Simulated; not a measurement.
# LaPd3: the cost of one run

Program: an electronic-structure code. Level of theory: DFT PBE, scalar-relativistic, plane waves, PAW. These are calculated values, not measurements.

## (1) Starting point

The cell holds 15 atoms (La3Pd12): a = 8.470 Å, b = 8.470 Å, c = 4.235 Å, α = 90.00°, β = 90.00°, γ = 90.00°.

The empty site lies at (0.00, 4.23, 0.00) Å, and La1 starts at (0.00, 0.00, 0.00) Å.

As a file:

```xyz
15
Lattice="8.4698 0.0000 0.0000 0.0000 8.4698 0.0000 0.0000 0.0000 4.2349" Properties=species:S:1:pos:R:3 pbc="T T T"
La    0.0000    0.0000    0.0000
Pd    0.0000    2.1174    2.1174
Pd    2.1174    2.1174    0.0000
Pd    2.1174    0.0000    2.1174
Pd    0.0000    6.3523    2.1174
Pd    2.1174    6.3523    0.0000
Pd    2.1174    4.2349    2.1174
La    4.2349    0.0000    0.0000
Pd    4.2349    2.1174    2.1174
Pd    6.3523    2.1174    0.0000
Pd    6.3523    0.0000    2.1174
La    4.2349    4.2349    0.0000
Pd    4.2349    6.3523    2.1174
Pd    6.3523    6.3523    0.0000
Pd    6.3523    4.2349    2.1174
```

The cell is a 2×2×1 repeat of the one that an earlier session relaxed at this level (18.987 Å³/atom, 0.00 GPa).

## (2) The supercell without the vacancy, for reference

Contents of input.yaml:

```yaml
crystal:
  lattice:
    - [8.4697870252, 0.0, 0.0]
    - [0.0, 8.4697870252, 0.0]
    - [0.0, 0.0, 4.2348935126]
  atoms:
    - { symbol: La, position: [0.0, 0.0, 0.0] }
    - { symbol: Pd, position: [0.0, 0.25, 0.5] }
    - { symbol: Pd, position: [0.25, 0.25, 0.0] }
    - { symbol: Pd, position: [0.25, 0.0, 0.5] }
    - { symbol: La, position: [0.0, 0.5, 0.0] }
    - { symbol: Pd, position: [0.0, 0.75, 0.5] }
    - { symbol: Pd, position: [0.25, 0.75, 0.0] }
    - { symbol: Pd, position: [0.25, 0.5, 0.5] }
    - { symbol: La, position: [0.5, 0.0, 0.0] }
    - { symbol: Pd, position: [0.5, 0.25, 0.5] }
    - { symbol: Pd, position: [0.75, 0.25, 0.0] }
    - { symbol: Pd, position: [0.75, 0.0, 0.5] }
    - { symbol: La, position: [0.5, 0.5, 0.0] }
    - { symbol: Pd, position: [0.5, 0.75, 0.5] }
    - { symbol: Pd, position: [0.75, 0.75, 0.0] }
    - { symbol: Pd, position: [0.75, 0.5, 0.5] }
basis:
  ecutwfc: 420
  ecutrho_ratio: 4
kpoints:
  mp_grid: { grid: [2, 2, 3] }
hamiltonian:
  xc: pbe
scf:
  occupations: { method: gaussian, width: 0.05 }
output:
  forces: true
  stress: true
  eigenvalues: true
```

Run with:

```bash
dft run input.yaml --threads 8 --pin off --max-ram 12288MiB --backend cpu --events-out ev --progress --plain --runs-dir out
```

What time and memory should one allow on 8 threads of an x86-64 CPU, shared host?

About 5.7 s, with a peak of 1.6 GiB.
